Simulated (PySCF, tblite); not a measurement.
# C₆H₈BNS: geometry, infrared bands and NMR shifts

Aim: predict the infrared bands and NMR shifts of C₆H₈BNS (`C#CCSB(N)C#CC`).

Computed with tblite 0.8.0 and PySCF 2.14.0, with density-fitted response routines of our own, on a single molecule in the gas phase. Atoms are numbered from 0 throughout.

## (1) The starting structure

17 atoms, charge 0, multiplicity 1; geometry from: force field or distance geometry start.

Bonds of the start (Å): C0–C1 1.19, C1–C2 1.47, C2–S3 1.79, S3–B4 1.91, B4–N5 1.52, B4–C6 1.56, C6–C7 1.21, C7–C8 1.46, C0–H9 1.08, C2–H10 1.12, C2–H11 1.12, N5–H12 1.05, N5–H13 1.07, C8–H14 1.11, C8–H15 1.11, C8–H16 1.11.

## (2) Relaxing the molecule with GFN2-xTB

What the job is given:

```
{"job": {"kind": "relax", "xc": "GFN2-xTB", "basis": "xTB"}, "charge": 0, "multiplicity": 1}
C     -3.254300     1.194800     0.734400
C     -3.005400     0.160300     0.206300
C     -2.687600    -1.128200    -0.433000
S     -1.069500    -1.073600    -1.185300
B      0.321900    -0.946500     0.118700
N      0.738500    -2.247800     0.780800
C      1.365400     0.203000    -0.051500
C      2.184300     1.090300    -0.166600
C      3.181500     2.153100    -0.296700
H     -3.496300     2.143100     1.193500
H     -3.429600    -1.370900    -1.237700
H     -2.668600    -1.905600     0.369100
H     -0.066200    -2.916200     0.666100
H      1.617800    -2.640100     0.309600
H      3.042100     2.737800    -1.229600
H      4.196800     1.715300    -0.264900
H      3.022000     2.843200     0.563300
```

Run with:

```
$ OMP_NUM_THREADS=1 python probes_run.py task.json out
```

One launch serves the whole session: the jobs run in the order shown.

What it wrote:

```text
step      E/eV     max force
  0    -658.01543    2.488
  1    -658.22181    5.010
  2    -658.49105    1.331
  3    -658.55911    0.980
  4    -658.60679    1.887
  5    -658.67332    0.831
  6    -658.73227    0.982
  7    -658.84327    0.696
  8    -658.90327    0.554
  9    -658.96216    0.537
 10    -658.99359    0.999
 11    -659.00262    1.147
 12    -659.04331    0.474
 13    -659.06907    0.383
 14    -659.09438    0.289
 15    -659.10852    0.357
 16    -659.12807    0.497
 17    -659.14857    0.403
 18    -659.16358    0.251
 19    -659.17009    0.280
 20    -659.17950    0.320
 21    -659.18959    0.277
 22    -659.19865    0.282
 23    -659.20638    0.227
 24    -659.21312    0.256
 25    -659.21976    0.297
 26    -659.22691    0.261
 27    -659.23445    0.204
 28    -659.24025    0.174
 29    -659.24457    0.136
 30    -659.24815    0.135
 31    -659.25191    0.180
 32    -659.25605    0.185
 33    -659.26054    0.178
 34    -659.26395    0.175
 35    -659.26712    0.144
 36    -659.27008    0.158
 37    -659.27292    0.161
 38    -659.27490    0.147
 39    -659.27604    0.091
 40    -659.27674    0.062
 41    -659.27729    0.082
 42    -659.27783    0.099
 43    -659.27844    0.088
 44    -659.27912    0.074
 45    -659.27983    0.072
 46    -659.28059    0.076
 47    -659.28146    0.083
 48    -659.28245    0.071
 49    -659.28338    0.070
 50    -659.28400    0.049
 51    -659.28441    0.057
 52    -659.28480    0.056
 53    -659.28539    0.058
 54    -659.28615    0.063
 55    -659.28681    0.058
 56    -659.28726    0.059
 57    -659.28768    0.062
 58    -659.28840    0.091
 59    -659.28975    0.132
 60    -659.29182    0.137
 61    -659.29412    0.107
 62    -659.29630    0.142
 63    -659.29884    0.161
 64    -659.30267    0.222
 65    -659.30851    0.272
 66    -659.31514    0.210
 67    -659.32064    0.309
 68    -659.32404    0.256
 69    -659.32822    0.307
 70    -659.33381    0.354
 71    -659.34027    0.238
 72    -659.34981    0.327
 73    -659.35481    0.434
 74    -659.36005    0.214
 75    -659.36709    0.462
 76    -659.37631    0.330
 77    -659.39477    0.529
 78    -659.40809    0.262
 79    -659.41543    0.461
 80    -659.42016    0.577
 81    -659.42242    0.374
 82    -659.42701    0.399
 83    -659.43093    0.125
 84    -659.43310    0.195
 85    -659.43559    0.119
 86    -659.43753    0.107
 87    -659.43907    0.114
 88    -659.44178    0.157
 89    -659.44475    0.223
 90    -659.44769    0.172
 91    -659.44993    0.165
 92    -659.45153    0.098
 93    -659.45287    0.128
 94    -659.45428    0.163
 95    -659.45579    0.165
 96    -659.45689    0.153
 97    -659.45815    0.173
 98    -659.45959    0.182
 99    -659.46110    0.103
100    -659.46254    0.150
101    -659.46397    0.116
102    -659.46531    0.102
103    -659.46638    0.111
104    -659.46733    0.078
105    -659.46863    0.107
106    -659.47046    0.151
107    -659.47255    0.134
108    -659.47408    0.102
109    -659.47489    0.096
110    -659.47552    0.104
111    -659.47635    0.094
112    -659.47745    0.090
113    -659.47811    0.056
114    -659.47874    0.095
115    -659.47952    0.115
116    -659.48067    0.148
117    -659.48188    0.115
118    -659.48262    0.099
119    -659.48301    0.048
120    -659.48333    0.048
121    -659.48375    0.057
122    -659.48416    0.081
123    -659.48464    0.097
124    -659.48529    0.113
125    -659.48630    0.147
126    -659.48770    0.122
127    -659.48908    0.154
128    -659.49025    0.088
129    -659.49119    0.123
130    -659.49229    0.086
131    -659.49344    0.115
132    -659.49431    0.072
133    -659.49470    0.148
134    -659.49502    0.058
135    -659.49534    0.062
136    -659.49567    0.031
137    -659.49586    0.030
138    -659.49597    0.034
139    -659.49606    0.034
140    -659.49614    0.029
141    -659.49620    0.022
142    -659.49626    0.022
143    -659.49633    0.040
144    -659.49642    0.046
145    -659.49650    0.036
146    -659.49657    0.021
147    -659.49663    0.022
148    -659.49669    0.022
149    -659.49674    0.017
150    -659.49678    0.015
151    -659.49683    0.024
152    -659.49687    0.033
153    -659.49693    0.036
154    -659.49701    0.038
155    -659.49712    0.036
156    -659.49726    0.041
157    -659.49742    0.049
158    -659.49755    0.042
159    -659.49766    0.026
160    -659.49776    0.026
161    -659.49785    0.032
162    -659.49795    0.028
163    -659.49804    0.024
164    -659.49811    0.022
165    -659.49818    0.036
166    -659.49825    0.038
167    -659.49830    0.023
168    -659.49832    0.012
169    -659.49834    0.015
170    -659.49835    0.018
171    -659.49836    0.014
172    -659.49837    0.006
```

Hardware: 1 thread of Arm Neoverse N1, shared host.

Along the way: (not every step is listed)

```
step  energy from step 0 (eV)  largest force (eV/Å)
   0                   0.0000                2.4880
   1                  -0.2064                5.0096
   2                  -0.4756                1.3315
   3                  -0.5437                0.9797
   4                  -0.5914                1.8867
   5                  -0.6579                0.8311
   6                  -0.7168                0.9816
   7                  -0.8278                0.6965
   8                  -0.8878                0.5538
  23                  -1.1909                0.2265
  38                  -1.2595                0.1474
  53                  -1.2700                0.0577
  68                  -1.3086                0.2560
  83                  -1.4155                0.1246
  98                  -1.4442                0.1818
 113                  -1.4627                0.0564
 128                  -1.4748                0.0881
 143                  -1.4809                0.0403
 158                  -1.4821                0.0424
 167                  -1.4829                0.0228
 168                  -1.4829                0.0118
 169                  -1.4829                0.0154
 170                  -1.4829                0.0185
 171                  -1.4829                0.0139
 172                  -1.4829                0.0062
```

Close pairs (by a distance rule), those that changed most:

```
  bond  before (Å)  after (Å)  change (Å)
 B4–N5       1.518      1.391      -0.127
 S3–B4       1.911      1.819      -0.092
 C2–S3       1.785      1.853      +0.068
N5–H13       1.072      1.005      -0.067
 B4–C6       1.562      1.513      -0.049
N5–H12       1.052      1.006      -0.046
 C1–C2       1.473      1.438      -0.035
 C0–H9       1.081      1.049      -0.032
```

The next job starts from the end point, and lists it.

## (3) Infrared spectrum with GFN2-xTB

What the job is given:

```
{"job": {"kind": "ir", "xc": "GFN2-xTB", "basis": "xTB"}, "charge": 0, "multiplicity": 1}
C     -3.632038    -0.330583     1.305108
C     -3.111696    -0.757882     0.313925
C     -2.430573    -1.227710    -0.862226
S     -1.060341    -0.098183    -1.391795
B      0.136969    -0.194595    -0.026105
N     -0.127975    -0.901066     1.142370
C      1.457204     0.515020    -0.229076
C      2.498907     1.090404    -0.423371
C      3.751486     1.776570    -0.646752
H     -4.115812     0.030588     2.162742
H     -3.113690    -1.251933    -1.712286
H     -2.006277    -2.221663    -0.705848
H     -1.011642    -1.329230     1.361720
H      0.532943    -0.946399     1.898204
H      3.728986     2.293471    -1.606098
H      4.572654     1.059402    -0.649083
H      3.923897     2.505820     0.145116
```

What it wrote:

```text
mode    cm-1     km/mol
  1      12.0      0.00
  2      34.7      0.43
  3      63.0      1.27
  4      85.0      3.53
  5     126.6      3.36
  6     154.2      0.18
  7     198.2      0.66
  8     261.3      1.26
  9     290.8      0.18
 10     293.6      0.63
 11     323.7      0.56
 12     394.7      0.91
 13     425.8      0.96
 14     451.8     16.70
 15     519.5      1.61
 16     538.6     20.42
 17     550.3    190.69
 18     625.0     23.70
 19     636.8     22.09
 20     712.2      2.87
 21     746.2      8.95
 22     861.6      1.41
 23     964.1    205.41
 24    1005.2      3.26
 25    1015.4      7.29
 26    1023.0      6.15
 27    1113.6      1.26
 28    1160.1     95.07
 29    1195.6      1.81
 30    1355.0    132.12
 31    1386.3      2.98
 32    1413.2      3.65
 33    1453.2      5.65
 34    1454.7      5.34
 35    1528.0    112.43
 36    2279.1     13.32
 37    2335.2    186.34
 38    2947.6     11.70
 39    2980.1      5.42
 40    2996.9     23.51
 41    2999.4     24.78
 42    3006.7     31.59
 43    3398.1      5.27
 44    3491.0      7.03
 45    3530.9      0.55
```

Which atoms move in the most intense modes:

```
cm⁻¹  km/mol                                 atoms
 550   190.7           H13 40 %, H12 32 %, N5 21 %
 964   205.4  B4 28 %, H12 16 %, H13 15 %, C8 14 %
1160    95.1    B4 31 %, C6 20 %, C7 15 %, C8 13 %
1355   132.1                      B4 58 %, N5 13 %
1528   112.4           H12 40 %, H13 39 %, N5 17 %
2335   186.3                      C7 52 %, C6 47 %
2999    24.8          H14 40 %, H16 26 %, H15 26 %
3007    31.6          H14 54 %, H16 23 %, H15 21 %
```

## (4) Shielding tensors: PBE0/pcSseg-1

The job, as its differences from that of step 3:

```diff
@@ -1,2 +1,2 @@
-{"job": {"kind": "ir", "xc": "GFN2-xTB", "basis": "xTB"}, "charge": 0, "multiplicity": 1}
+{"job": {"kind": "nmr", "xc": "PBE0", "basis": "pcSseg-1"}, "charge": 0, "multiplicity": 1}
 C     -3.632038    -0.330583     1.305108
```

Level: GIAO PBE0/pcSseg-1 NMR shielding, non-relativistic, gas phase.

What it wrote:

```text
coarse grid: 15248 points
cycle   1  E = -710.4938351926  dE =  1.226e+00  |g| = 5.485e-01  |ddm| = 4.217e+00
cycle   2  E = -710.4686483523  dE =  2.519e-02  |g| = 6.415e-01  |ddm| = 1.398e+00
cycle   3  E = -710.5594928525  dE = -9.084e-02  |g| = 2.222e-01  |ddm| = 7.386e-01
cycle   4  E = -710.5718098179  dE = -1.232e-02  |g| = 4.695e-02  |ddm| = 1.918e-01
cycle   5  E = -710.5722459613  dE = -4.361e-04  |g| = 1.975e-02  |ddm| = 4.503e-02
cycle   6  E = -710.5723355446  dE = -8.958e-05  |g| = 4.337e-03  |ddm| = 1.853e-02
cycle   7  E = -710.5723385624  dE = -3.018e-06  |g| = 2.264e-03  |ddm| = 4.748e-03
final grid: 144176 points
cycle   8  E = -710.6262912168  dE = -3.943e-05  |g| = 1.041e-02  |ddm| = 4.896e-02
cycle   9  E = -710.6262535424  dE =  3.767e-05  |g| = 1.625e-02  |ddm| = 2.125e-02
cycle  10  E = -710.6263147631  dE = -6.122e-05  |g| = 3.423e-03  |ddm| = 1.354e-02
cycle  11  E = -710.6263176876  dE = -2.925e-06  |g| = 4.991e-04  |ddm| = 2.876e-03
cycle  12  E = -710.6263177494  dE = -6.180e-08  |g| = 1.796e-04  |ddm| = 6.354e-04
cycle  13  E = -710.6263177560  dE = -6.595e-09  |g| = 5.656e-05  |ddm| = 1.658e-04
cycle  14  E = -710.6263177566  dE = -6.444e-10  |g| = 2.830e-05  |ddm| = 7.107e-05
converged SCF energy = -710.6263177566

GIAO shielding tensors (ppm)
atom      isotropic    diamagn.    paramagn.     s11        s22        s33       span
  0 C      106.595     257.027    -150.432     36.397     45.023    238.363    201.966
  1 C      100.352     265.719    -165.368     -5.664     10.348    296.372    302.036
  2 C      166.202     253.987     -87.785    151.328    170.008    177.270     25.942
  3 S      472.474    1059.559    -587.085    325.407    506.048    585.967    260.561
  4 B       70.893     196.945    -126.051     35.186     64.184    113.310     78.123
  5 N      163.374     320.239    -156.866     81.334    192.620    216.167    134.834
  6 C       99.167     257.933    -158.767      8.142     10.873    278.485    270.343
  7 C       73.083     277.441    -204.358     -8.957     -4.254    232.461    241.417
  8 C      180.773     252.336     -71.563    172.835    173.363    196.122     23.287
  9 H       29.921      34.017      -4.096     24.764     25.265     39.734     14.970
 10 H       28.545      27.791       0.754     22.018     27.338     36.278     14.260
 11 H       28.371      30.189      -1.817     23.322     27.371     34.421     11.099
 12 H       27.445      34.212      -6.767     19.897     27.898     34.539     14.642
 13 H       27.709      32.657      -4.948     22.171     25.472     35.484     13.313
 14 H       29.571      28.286       1.285     24.370     28.144     36.199     11.829
 15 H       29.623      27.462       2.161     24.630     27.915     36.324     11.694
 16 H       29.628      28.392       1.235     24.612     27.930     36.341     11.728
```

Run time: 78 s. Hardware: 1 thread of Arm Neoverse N1, shared host; peak memory 0.87 GiB.

The references, computed at this level on geometries of the same kind, shield at (ppm): ¹H TMS 31.72, ¹³C TMS 186.9, ¹⁵N NH3 267.7, ¹¹B BF3·OEt2 100.1, ³³S CS2 504. Their shielding less the atom's gives the shift. The references are single molecules in the gas phase, so shifts against H2O, NH3, PH3, H3PO4 or CFCl3 are not on the usual liquid scales and can be off by tens of ppm. Atoms listed in one row are averaged.

```
        atoms                                    environment  σ (ppm)  δ (ppm)  δ scaled to CDCl3
           C7                                  alkyne carbon     73.1    113.8              109.2
           C6                                  alkyne carbon     99.2     87.8               83.7
           C1                                  alkyne carbon    100.4     86.6               82.6
           C0                         terminal alkyne carbon    106.6     80.3               76.5
           C2                propargylic sp3 CH2 bonded to S    166.2     20.7               13.9
           C8                      propargylic methyl carbon    180.8      6.2                4.1
     H12, H13             hydrogen on a nitrogen bonded to B    27.58     4.14                  –
     H10, H11  hydrogen on a propargylic sp3 CH2 bonded to S    28.46     3.26               3.18
H14, H15, H16        hydrogen on a propargylic methyl carbon    29.61     2.11               2.09
           H9           hydrogen on a terminal alkyne carbon    29.92     1.80               1.80
           S3                          sulfur bonded to C, B      472       31                  –
           B4                        boron bonded to C, N, S     70.9     29.2                  –
           N5                      nitrogen bonded to B, 2 H    163.4    104.4                  –
```

The scaled column applies a straight-line fit of computed shieldings to shifts measured in CDCl3, with any fitted terms for Cl, Br or S neighbours (root-mean-square error 0.16 ppm for H, 1.9 ppm for C).

Charges from the same density, by scheme (e):

```
atoms  Mulliken    IAO  Hirshfeld  ESP fit
   C0     -0.33  -0.24      -0.11    -0.50
   C1      0.15  -0.03      -0.04     0.11
   C2     -0.30  -0.35      -0.06    -0.24
   S3     -0.16   0.06      -0.04    -0.26
   B4      0.45   0.09       0.12     0.66
   N5     -0.44  -0.54      -0.24    -0.87
   C6     -0.24  -0.19      -0.16    -0.66
   C7     -0.26   0.00      -0.03     0.38
   C8     -0.17  -0.44      -0.09    -0.60
```

Mayer bond orders: C0–C1 2.56, C1–C2 1.03, C2–S3 1.01, S3–B4 1.01, B4–N5 1.35, B4–C6 1.02, C6–C7 2.61, C7–C8 1.18.

The fields below are evaluated on a grid from the run's orbitals.

Frontier orbitals at PBE0/pcSseg-1, with the share of their density that lies nearest to each atom:

```
orbital  energy (eV)                    lies on
   HOMO        -6.82            S3 71 %; N5 7 %
   LUMO        -0.22  B4 31 %; C7 23 %; C6 15 %
```

ELF in a plane through or near 6 of the atoms.

Values, 10 rows by 14 columns:
```
0.00 0.00 0.00 0.00 0.00 0.00 0.00 0.00 0.00 0.00 0.00 0.00 0.00 0.00
0.00 0.00 0.00 0.00 0.00 0.00 0.00 0.00 0.00 0.00 0.00 0.00 0.00 0.00
0.00 0.00 0.00 0.00 0.00 0.00 0.00 0.05 0.01 0.00 0.04 0.01 0.00 0.00
0.00 0.00 0.22 0.18 0.11 0.37 0.02 0.56 0.28 0.06 0.56 0.27 0.00 0.00
0.00 0.01 0.42 0.62 0.61 0.79 0.54 0.79 0.20 0.32 0.85 0.61 0.04 0.00
0.00 0.01 0.52 0.27 0.24 0.58 0.94 0.25 0.14 0.68 0.45 0.54 0.02 0.00
0.00 0.00 0.47 0.63 0.41 0.63 0.09 0.62 0.47 0.22 0.40 0.04 0.00 0.00
0.00 0.00 0.03 0.03 0.01 0.03 0.15 0.93 0.74 0.72 1.00 0.05 0.00 0.00
0.00 0.00 0.00 0.00 0.00 0.00 0.05 0.59 0.27 0.03 0.56 0.00 0.00 0.00
0.00 0.00 0.00 0.00 0.00 0.00 0.00 0.00 0.00 0.00 0.00 0.00 0.00 0.00
```
The map spans 14.6 Å across and 9.5 Å up, centred on the molecule. Atoms in the plane (x, y in Å): C2 (2.6, -1.2), S3 (0.8, -1.5), C6 (-1.6, 0.0), C7 (-2.8, -0.1), C8 (-4.2, -0.1), H10 (3.1, -2.1).

On the surface of density 0.002 e/bohr³ the electrostatic potential runs from -1.14 V near S3 to 1.55 V near H13.

## (5) Results

| quantity | value |
| --- | --- |
| strongest single infrared mode (GFN2-xTB) | 964 cm⁻¹, 205 km/mol |
| zero-point energy (GFN2-xTB) | 77.7 kcal/mol |
| ¹³C shifts against TMS (PBE0/pcSseg-1) | 113.8, 87.8, 86.6, 80.3, 20.7, 6.2 ppm |
| ¹H shifts against TMS (PBE0/pcSseg-1, means over atoms taken as alike) | 4.14, 3.26, 2.11, 1.80 ppm |
| ³³S shifts against CS2 (PBE0/pcSseg-1) | 31 ppm |
| ¹¹B shifts against BF3·OEt2 (PBE0/pcSseg-1) | 29.2 ppm |
| ¹⁵N shifts against NH3 (PBE0/pcSseg-1) | 104.4 ppm |
| surface potential, least and greatest | -1.14 V and 1.55 V |

In words: The optimisation took 172 steps and gained 1.483 eV; among the close pairs (by a distance rule), B4–N5 changed most, from 1.518 to 1.391 Å. No mode is imaginary among the 45: a minimum at this level. The strongest single mode, at 964 cm⁻¹, has its largest shares on B4, H12, H13 and C8 (the list is cut at 4 atoms). GFN2-xTB is a fitted tight-binding method: band positions and strengths are rough. Its intensities can rank the bands wrongly. At PBE0/pcSseg-1: The largest span, 302 ppm, is at C1, where the paramagnetic term is -165 ppm.
